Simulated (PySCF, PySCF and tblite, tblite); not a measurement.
# C8H14: conformers and averaged spectra, part 2 of 2

PySCF and tblite. Atoms count from 0. The steps go on from the part before.

## 4. Shieldings, conformer 1: PBE0/pcSseg-1

The job: settings as JSON, then the geometry in Å.

```
{"job": {"xc": "PBE0", "basis": "pcSseg-1", "kind": "nmr", "pop": true}, "charge": 0, "multiplicity": 1}
C      1.527631    -0.527908     1.729907
C      1.283901    -0.225469     0.460024
C      2.313811    -0.459180    -0.608291
C     -0.013178     0.348280     0.041250
C     -0.558507     1.329186     0.759930
C     -1.862795     2.022897     0.540391
C     -0.645475    -0.262251    -1.181617
C     -1.171218    -1.663593    -0.868077
H      2.475063    -0.931686     2.046254
H      0.784938    -0.395900     2.497452
H      2.050160    -1.324662    -1.215549
H      2.387094     0.406919    -1.264358
H      3.287309    -0.644752    -0.161227
H     -0.001259     1.704888     1.609384
H     -1.689464     3.060852     0.252626
H     -2.468754     1.547414    -0.224487
H     -2.429853     2.033169     1.471121
H      0.091855    -0.325067    -1.983707
H     -1.464447     0.359547    -1.541980
H     -1.935650    -1.613892    -0.095897
H     -1.604354    -2.118019    -1.756723
H     -0.367220    -2.301389    -0.507277
```

Standard output:

```text
coarse grid: 17368 points
cycle   1  E = -312.7013220831  dE =  7.973e-01  |g| = 4.760e-01  |ddm| = 4.099e+00
cycle   2  E = -312.7024410937  dE = -1.119e-03  |g| = 4.839e-01  |ddm| = 9.509e-01
cycle   3  E = -312.7649637100  dE = -6.252e-02  |g| = 2.974e-02  |ddm| = 4.998e-01
cycle   4  E = -312.7650522208  dE = -8.851e-05  |g| = 2.225e-02  |ddm| = 5.480e-02
cycle   5  E = -312.7651604753  dE = -1.083e-04  |g| = 8.092e-03  |ddm| = 2.668e-02
cycle   6  E = -312.7651757423  dE = -1.527e-05  |g| = 2.083e-03  |ddm| = 8.339e-03
cycle   7  E = -312.7651767986  dE = -1.056e-06  |g| = 4.217e-04  |ddm| = 2.394e-03
final grid: 164872 points
cycle   8  E = -312.8152047920  dE = -6.575e-05  |g| = 9.654e-03  |ddm| = 5.040e-02
cycle   9  E = -312.8151993198  dE =  5.472e-06  |g| = 1.068e-02  |ddm| = 1.969e-02
cycle  10  E = -312.8152290336  dE = -2.971e-05  |g| = 1.838e-03  |ddm| = 1.134e-02
cycle  11  E = -312.8152298621  dE = -8.285e-07  |g| = 3.173e-04  |ddm| = 1.885e-03
cycle  12  E = -312.8152298842  dE = -2.213e-08  |g| = 1.024e-04  |ddm| = 3.232e-04
cycle  13  E = -312.8152298865  dE = -2.301e-09  |g| = 3.836e-05  |ddm| = 1.243e-04
cycle  14  E = -312.8152298869  dE = -3.603e-10  |g| = 9.094e-06  |ddm| = 4.267e-05
converged SCF energy = -312.8152298869

GIAO shielding tensors (ppm)
atom      isotropic    diamagn.    paramagn.     s11        s22        s33       span
  0 C       68.302     254.560    -186.258    -29.748     89.045    145.609    175.357
  1 C       29.551     261.064    -231.513    -89.630     25.851    152.433    242.063
  2 C      163.173     247.361     -84.188    150.301    154.928    184.291     33.990
  3 C       33.790     262.425    -228.635    -75.020     33.625    142.764    217.784
  4 C       59.385     255.853    -196.468    -33.303     63.837    147.622    180.924
  5 C      170.201     248.735     -78.534    153.546    172.229    184.827     31.281
  6 C      162.859     247.938     -85.079    149.930    165.983    172.666     22.735
  7 C      171.079     248.290     -77.211    157.776    169.071    186.390     28.614
  8 H       26.713      31.469      -4.756     24.237     25.093     30.807      6.570
  9 H       26.462      34.331      -7.869     23.429     25.243     30.715      7.286
 10 H       29.585      30.388      -0.804     25.293     29.444     34.016      8.723
 11 H       30.036      30.362      -0.326     26.150     28.950     35.008      8.858
 12 H       29.785      29.553       0.232     25.739     28.500     35.116      9.376
 13 H       25.830      35.609      -9.779     22.677     24.855     29.957      7.280
 14 H       29.866      28.629       1.237     25.711     27.259     36.628     10.917
 15 H       29.674      32.086      -2.412     24.787     31.185     33.050      8.264
 16 H       30.028      28.941       1.087     25.859     27.645     36.581     10.721
 17 H       29.690      32.834      -3.144     25.614     28.645     34.809      9.195
 18 H       29.239      33.426      -4.187     24.925     28.688     34.103      9.178
 19 H       31.070      31.417      -0.347     26.959     29.578     36.673      9.714
 20 H       30.703      29.170       1.533     26.446     27.365     38.298     11.852
 21 H       30.651      31.539      -0.888     25.895     30.828     35.231      9.335
```

Wall time 26 s (1 thread of AMD EPYC 9B45, shared host); peak memory 0.95 GiB.

This run: HOMO -6.39 eV, LUMO -0.05 eV; dipole 0.55 D.

The fields below are evaluated on a grid from the run's orbitals.

Frontier orbitals at PBE0/pcSseg-1, with the share of their density that lies nearest to each atom:

```tsv
orbital	energy (eV)	lies on
HOMO	-6.39	C0, C4 about 23 % each; C3 19 %; C1 11 %
LUMO	-0.05	C0, C1, C4 about 18 % each; C3 14 %
```

ELF in a plane through or near 7 of the atoms.

Ten even steps from ' ' (0.00) to '@' (1.00):
```
                                                        
                                                        
                                                        
                                                        
                              --++--                    
                  ::++++    --@@@@@@::                  
                  --**##::  --@@@@@@::  ::--::          
        --++==..  --####==  ..**----##++++##++::        
      ..%%@@@@**--**::..%%**++%%--::@@--++====..        
        ==####++++%%**++@@--**--##--++##%%%%++..        
            --****++==::==######--    %%@@@@@@==        
          ::%%@@@@**    ::**++==++==  ::@@@@@@--        
          ::%%@@@@::    --++----##%%**    ....          
              ::        ..++**++--++==..                
                          ::::..                        
                        --##%%##::                      
                        ..++**++..                      
                                                        
                                                        
                                                        
```
The map spans 11.6 Å across and 11.4 Å up, centred on the molecule. Atoms in the plane (x, y in Å): C1 (-1.2, 0.7), C3 (0.2, 0.2), C4 (1.2, 1.1), C5 (2.7, 0.8), C6 (0.4, -1.2), H13 (1.0, 2.1), H15 (2.9, -0.2).

On the surface of density 0.002 e/bohr³ the electrostatic potential runs from -0.76 V near C0 to 0.62 V near H15.

## 5. Shieldings, conformer 2: PBE0/pcSseg-1

The job: settings as JSON, then the geometry in Å.

```
{"job": {"xc": "PBE0", "basis": "pcSseg-1", "kind": "nmr", "pop": false}, "charge": 0, "multiplicity": 1}
C     -2.563918     0.401701     0.508600
C     -1.518880    -0.185436    -0.061253
C     -1.686599    -1.266630    -1.088449
C     -0.137185     0.211208     0.284447
C      0.196458     1.501247     0.283557
C      1.528959     2.091215     0.609348
C      0.834147    -0.893772     0.619718
C      1.767525    -1.222358    -0.546607
H     -2.445310     1.167810     1.255293
H     -3.575734     0.129531     0.257999
H     -1.222744    -2.195562    -0.761550
H     -2.740862    -1.454727    -1.275703
H     -1.213819    -0.966560    -2.023205
H     -0.557066     2.224960    -0.000623
H      2.011667     2.450223    -0.300878
H      1.401676     2.948451     1.269842
H      2.190687     1.375751     1.088465
H      0.281553    -1.789978     0.907739
H      1.435842    -0.595399     1.481398
H      1.202200    -1.562741    -1.410232
H      2.335487    -0.342437    -0.837335
H      2.465505    -2.007113    -0.261419
```

Standard output:

```text
coarse grid: 17368 points
cycle   1  E = -312.7001205105  dE =  7.966e-01  |g| = 4.766e-01  |ddm| = 4.091e+00
cycle   2  E = -312.7013568411  dE = -1.236e-03  |g| = 4.839e-01  |ddm| = 9.398e-01
cycle   3  E = -312.7638723651  dE = -6.252e-02  |g| = 2.809e-02  |ddm| = 4.910e-01
cycle   4  E = -312.7639841578  dE = -1.118e-04  |g| = 1.746e-02  |ddm| = 4.972e-02
cycle   5  E = -312.7640479893  dE = -6.383e-05  |g| = 6.977e-03  |ddm| = 2.231e-02
cycle   6  E = -312.7640590500  dE = -1.106e-05  |g| = 2.086e-03  |ddm| = 7.222e-03
cycle   7  E = -312.7640601260  dE = -1.076e-06  |g| = 3.256e-04  |ddm| = 2.237e-03
final grid: 164872 points
cycle   8  E = -312.8141909459  dE = -6.933e-05  |g| = 9.763e-03  |ddm| = 4.911e-02
cycle   9  E = -312.8141860750  dE =  4.871e-06  |g| = 1.067e-02  |ddm| = 1.924e-02
cycle  10  E = -312.8142156979  dE = -2.962e-05  |g| = 1.683e-03  |ddm| = 1.089e-02
cycle  11  E = -312.8142163815  dE = -6.836e-07  |g| = 3.642e-04  |ddm| = 1.808e-03
cycle  12  E = -312.8142164114  dE = -2.984e-08  |g| = 1.064e-04  |ddm| = 3.731e-04
cycle  13  E = -312.8142164139  dE = -2.523e-09  |g| = 3.745e-05  |ddm| = 1.470e-04
cycle  14  E = -312.8142164142  dE = -3.430e-10  |g| = 9.496e-06  |ddm| = 4.017e-05
converged SCF energy = -312.8142164142

GIAO shielding tensors (ppm)
atom      isotropic    diamagn.    paramagn.     s11        s22        s33       span
  0 C       70.436     252.846    -182.410    -20.911     88.792    143.426    164.336
  1 C       26.879     260.698    -233.818    -95.444     25.328    150.755    246.199
  2 C      162.791     247.723     -84.932    149.476    155.007    183.889     34.413
  3 C       33.414     261.858    -228.444    -75.351     31.177    144.416    219.768
  4 C       57.256     256.327    -199.071    -41.608     63.830    149.545    191.153
  5 C      170.135     249.475     -79.340    153.912    171.435    185.058     31.147
  6 C      160.279     247.780     -87.501    146.440    164.764    169.632     23.191
  7 C      170.188     248.252     -78.064    156.287    167.921    186.356     30.069
  8 H       26.669      33.460      -6.791     23.668     25.157     31.184      7.516
  9 H       26.859      30.958      -4.100     24.641     25.208     30.728      6.087
 10 H       29.551      30.719      -1.168     25.208     30.009     33.434      8.226
 11 H       29.814      29.739       0.074     25.739     28.480     35.222      9.483
 12 H       29.914      30.758      -0.844     26.323     28.959     34.459      8.135
 13 H       25.779      35.868     -10.089     22.972     24.762     29.602      6.630
 14 H       29.818      29.694       0.124     25.943     27.584     35.928      9.985
 15 H       30.032      28.689       1.343     25.535     27.584     36.978     11.443
 16 H       29.763      32.179      -2.416     25.408     31.011     32.868      7.460
 17 H       29.807      32.732      -2.925     26.246     29.009     34.166      7.920
 18 H       29.230      32.646      -3.416     25.526     28.119     34.044      8.518
 19 H       30.661      31.596      -0.936     25.775     30.546     35.662      9.887
 20 H       30.662      31.809      -1.147     25.698     30.804     35.484      9.786
 21 H       30.680      29.174       1.506     26.561     27.269     38.209     11.648
```

Wall time 19 s (1 thread of AMD EPYC 9B45, shared host); peak memory 0.95 GiB.

This run: HOMO -6.43 eV, LUMO 0.02 eV; dipole 0.66 D.

## 6. Shieldings, conformer 3: PBE0/pcSseg-1

The job: settings as JSON, then the geometry in Å.

```
{"job": {"xc": "PBE0", "basis": "pcSseg-1", "kind": "nmr", "pop": false}, "charge": 0, "multiplicity": 1}
C      1.429189    -1.767819     0.626287
C      1.028328    -1.037837    -0.412759
C      1.464985    -1.420832    -1.800313
C      0.157362     0.140342    -0.269426
C     -0.586345     0.569270    -1.294173
C     -1.531060     1.725047    -1.305853
C      0.121484     0.822701     1.076668
C     -1.079584     0.371902     1.909357
H      1.133387    -1.567372     1.640158
H      2.066740    -2.625563     0.490413
H      1.801629    -0.546489    -2.353681
H      2.277041    -2.141992    -1.754186
H      0.641684    -1.876585    -2.349514
H     -0.556373     0.032528    -2.231999
H     -2.560026     1.361605    -1.313606
H     -1.407658     2.377272    -0.446801
H     -1.386993     2.310174    -2.214155
H      0.071311     1.904469     0.937494
H      1.043568     0.611141     1.618810
H     -1.079519     0.869448     2.877281
H     -2.008222     0.610777     1.397291
H     -1.051337    -0.702803     2.071761
```

Standard output:

```text
coarse grid: 17368 points
cycle   1  E = -312.7016002462  dE =  8.009e-01  |g| = 4.727e-01  |ddm| = 4.156e+00
cycle   2  E = -312.7011029256  dE =  4.973e-04  |g| = 4.872e-01  |ddm| = 9.610e-01
cycle   3  E = -312.7642482081  dE = -6.315e-02  |g| = 3.959e-02  |ddm| = 5.115e-01
cycle   4  E = -312.7643326822  dE = -8.447e-05  |g| = 3.476e-02  |ddm| = 6.880e-02
cycle   5  E = -312.7646328672  dE = -3.002e-04  |g| = 6.976e-03  |ddm| = 3.601e-02
cycle   6  E = -312.7646442310  dE = -1.136e-05  |g| = 1.938e-03  |ddm| = 8.391e-03
cycle   7  E = -312.7646451924  dE = -9.614e-07  |g| = 2.155e-04  |ddm| = 2.093e-03
final grid: 164872 points
cycle   8  E = -312.8156156747  dE = -6.656e-05  |g| = 9.514e-03  |ddm| = 5.295e-02
cycle   9  E = -312.8156125101  dE =  3.165e-06  |g| = 1.014e-02  |ddm| = 1.942e-02
cycle  10  E = -312.8156396464  dE = -2.714e-05  |g| = 1.079e-03  |ddm| = 1.057e-02
cycle  11  E = -312.8156398982  dE = -2.518e-07  |g| = 4.071e-04  |ddm| = 1.327e-03
cycle  12  E = -312.8156399379  dE = -3.967e-08  |g| = 7.734e-05  |ddm| = 3.827e-04
cycle  13  E = -312.8156399392  dE = -1.309e-09  |g| = 2.692e-05  |ddm| = 1.109e-04
cycle  14  E = -312.8156399394  dE = -1.802e-10  |g| = 4.977e-06  |ddm| = 3.280e-05
converged SCF energy = -312.8156399394

GIAO shielding tensors (ppm)
atom      isotropic    diamagn.    paramagn.     s11        s22        s33       span
  0 C       71.064     256.381    -185.317    -27.087     86.267    154.012    181.099
  1 C       33.488     259.832    -226.344    -82.911     28.213    155.162    238.073
  2 C      161.661     247.259     -85.598    142.479    158.024    184.480     42.001
  3 C       36.835     260.780    -223.945    -67.712     28.401    149.815    217.527
  4 C       56.556     257.913    -201.357    -43.259     54.179    158.747    202.006
  5 C      169.352     248.866     -79.513    154.073    169.488    184.497     30.424
  6 C      158.687     248.128     -89.440    147.562    157.768    170.732     23.171
  7 C      169.720     248.641     -78.921    155.936    166.631    186.593     30.657
  8 H       26.457      34.753      -8.296     23.994     24.703     30.674      6.681
  9 H       26.470      31.176      -4.706     24.483     24.924     30.003      5.520
 10 H       29.944      30.525      -0.581     25.872     29.348     34.612      8.740
 11 H       29.849      28.973       0.876     25.605     28.978     34.965      9.360
 12 H       29.342      30.116      -0.774     25.403     28.154     34.468      9.065
 13 H       25.973      36.137     -10.164     22.069     24.845     31.006      8.937
 14 H       29.807      29.564       0.243     26.073     27.264     36.084     10.011
 15 H       29.670      32.107      -2.437     25.187     30.839     32.985      7.799
 16 H       29.836      28.480       1.357     25.265     27.666     36.577     11.311
 17 H       29.168      32.956      -3.788     25.411     28.409     33.683      8.271
 18 H       29.457      33.693      -4.236     25.834     28.663     33.874      8.039
 19 H       30.633      29.591       1.042     26.562     27.170     38.166     11.604
 20 H       30.646      31.998      -1.351     25.560     30.963     35.417      9.857
 21 H       30.555      32.143      -1.588     25.824     30.074     35.766      9.942
```

It took 19 s on 1 thread of AMD EPYC 9B45, shared host; peak memory 0.97 GiB.

This run: HOMO -6.32 eV, LUMO -0.42 eV; dipole 0.63 D.

## 7. Averages: properties at PBE0/pcSseg-1

The job: settings as JSON, then the geometry in Å.

```
{"job": {"study": "conf", "smiles": "C=C(C)/C(=C/C)CC", "search": {"seed": 3136, "n_embed": 90, "ff_keep": 18, "window": 3.0, "nmax": 10, "temps": [250, 273.15, 298.15, 323.15, 373.15], "t_ref": 298.15, "order": 0.0005}, "level": {"nmr": {"xc": "PBE0", "basis": "pcSseg-1"}}, "kind": "conf"}, "charge": 0, "multiplicity": 1}
C      1.527631    -0.527908     1.729907
C      1.283901    -0.225469     0.460024
C      2.313811    -0.459180    -0.608291
C     -0.013178     0.348280     0.041250
C     -0.558507     1.329186     0.759930
C     -1.862795     2.022897     0.540391
C     -0.645475    -0.262251    -1.181617
C     -1.171218    -1.663593    -0.868077
H      2.475063    -0.931686     2.046254
H      0.784938    -0.395900     2.497452
H      2.050160    -1.324662    -1.215549
H      2.387094     0.406919    -1.264358
H      3.287309    -0.644752    -0.161227
H     -0.001259     1.704888     1.609384
H     -1.689464     3.060852     0.252626
H     -2.468754     1.547414    -0.224487
H     -2.429853     2.033169     1.471121
H      0.091855    -0.325067    -1.983707
H     -1.464447     0.359547    -1.541980
H     -1.935650    -1.613892    -0.095897
H     -1.604354    -2.118019    -1.756723
H     -0.367220    -2.301389    -0.507277
```

Standard output:

```text
conformer  sym    E(xTB)   E(DFT)   G(298.15 K)  weight  dipole/D
    1     C1      0.039    0.315    0.000   0.5201    0.546
    2     C1      0.224    0.862    0.760   0.1442    0.661
    3     C1      0.000    0.000    0.259   0.3357    0.626

mean shielding (ppm) by class
class atoms           250 K   273.15 K   298.15 K   323.15 K   373.15 K
  0 C  0             69.493     69.514     69.537     69.558     69.598
  1 C  1             30.588     30.537     30.488     30.442     30.361
  2 C  2            162.612    162.611     162.61    162.609    162.606
  3 C  3             34.787     34.772     34.758     34.745     34.723
  4 C  4             58.172      58.15     58.128     58.107     58.068
  5 C  5            169.903    169.905    169.907    169.908     169.91
  6 C  6            161.135    161.111    161.087    161.063    161.018
  7 C  7            170.511    170.503    170.494    170.486     170.47
  8 H  8              26.62      26.62     26.621     26.621     26.621
  9 H  9             26.511     26.517     26.522     26.527     26.537
 10 H  10,11,12      29.766     29.766     29.765     29.765     29.764
 11 H  13            25.873     25.872     25.871     25.869     25.868
 12 H  14,15,16      29.829     29.829      29.83      29.83     29.831
 13 H  17,18         29.418      29.42     29.421     29.422     29.424
 14 H  19,20,21      30.725     30.723     30.722      30.72     30.718
```

The search (ETKDG and KDG, MMFF94s, GFN2-xTB) embedded 90 structures, kept 3 distinct ones after the force field and 3 after xTB; 3 were carried on (window 3.0 kcal/mol at the search's own energies). Energies: PBE0/pcSseg-1 with D3(BJ).

Conformer by conformer (298 K):

```tsv
no.	group	mirror pair	ΔE xTB	ΔE DFT	ΔG	weight (%)	μ (D)	C2–C1–C3–C6 (°)	C1–C3–C6–C7 (°)	A, B, C (GHz)
1	C1	yes	0.04	0.32	0.00	52.0	0.55	46	72	2.36, 1.57, 1.17
2	C1	yes	0.22	0.86	0.76	14.4	0.66	-50	101	2.47, 1.63, 1.10
3	C1	yes	0.00	0.00	0.26	33.6	0.63	-158	-98	2.48, 1.66, 1.07
```

Energies in kcal/mol. ΔG holds xTB vibrations and rotation, symmetry numbers and mirror pairs.

Weights (%) by temperature:

```tsv
no.	250 K	273 K	298 K	323 K	373 K
1	54.2	53.1	52.0	50.9	48.9
3	34.2	33.9	33.6	33.3	32.9
2	11.6	13.0	14.4	15.8	18.2
```

Other ways of weighting, at the same temperature:

```tsv
scheme	1	3	2	mean μ (D)
DFT free energy	52	34	14	0.59
DFT energy, symmetry counted	32	55	13	0.60
DFT energy alone	32	55	13	0.60
xTB energy, symmetry counted	36	38	26	0.61
xTB free energy	52	21	27	0.59
lowest conformer only	100	0	0	0.55
equal weights	33	33	33	0.61
conformers found from three starts alone	0	100	0	0.63
```

Shifts against references run at the same level (1H TMS 31.72, 13C TMS 186.9 ppm of shielding), by class of atoms, at 298 K:

```tsv
atoms	environment	no. 1	no. 3	no. 2	average
C1	fully substituted alkene carbon	157.4	153.4	160.0	156.4
C3	fully substituted alkene carbon	153.1	150.1	153.5	152.2
C4	alkene CH	127.5	130.4	129.7	128.8
C0	terminal =CH2 carbon	118.6	115.9	116.5	117.4
C6	allylic sp3 CH2	24.1	28.2	26.6	25.8
C2	allylic methyl carbon	23.8	25.3	24.1	24.3
C5	allylic methyl carbon	16.7	17.6	16.8	17.0
C7	methyl carbon	15.8	17.2	16.7	16.4
H13	hydrogen on an alkene CH	5.89	5.74	5.94	5.85
H9	hydrogen on a terminal =CH2 carbon	5.25	5.25	4.86	5.20
H8	hydrogen on a terminal =CH2 carbon	5.00	5.26	5.05	5.10
H17, H18	hydrogen on an allylic sp3 CH2	2.25	2.40	2.20	2.30
H10, H11, H12	hydrogen on an allylic methyl carbon	1.91	2.00	1.96	1.95
H14, H15, H16	hydrogen on an allylic methyl carbon	1.86	1.95	1.85	1.89
H19, H20, H21	hydrogen on a methyl carbon	0.91	1.11	1.05	0.99
```

Effective distances for nuclear Overhauser effects, ⟨r⁻⁶⟩^(−1/6) over all pairs of two classes (Å): H8···H9 1.83; H13···H14 2.61; H17···H19 2.61; H9···H13 2.67; H14···H17 2.72; H8···H17 2.90; H10···H13 2.94; H9···H10 3.00.

## 8. Summary of results

This closing draws on all 2 parts.

| quantity | value |
| --- | --- |
| conformers | 3; the first in weight is no. 1 (C1), 52 % at 298 K |
| root-mean-square dipole | 0.59 D |
| averaged 13C shifts (PBE0/pcSseg-1) | 156.4, 152.2, 128.8, 117.4, 25.8, 24.3, 17.0, 16.4 ppm |
| averaged 1H shifts (PBE0/pcSseg-1) | 5.85, 5.20, 5.10, 2.30, 1.95, 1.89, 0.99 ppm |

At 298 K conformer 1 holds 52 % of the ensemble (54 % at 250 K, 49 % at 373 K). It is not the lowest in DFT energy (no. 3 is): thermal terms favour it. Among conformers over 5 %, C1 differs by 6.6 ppm, while the average moves by 0.2 ppm from 250 to 373 K.
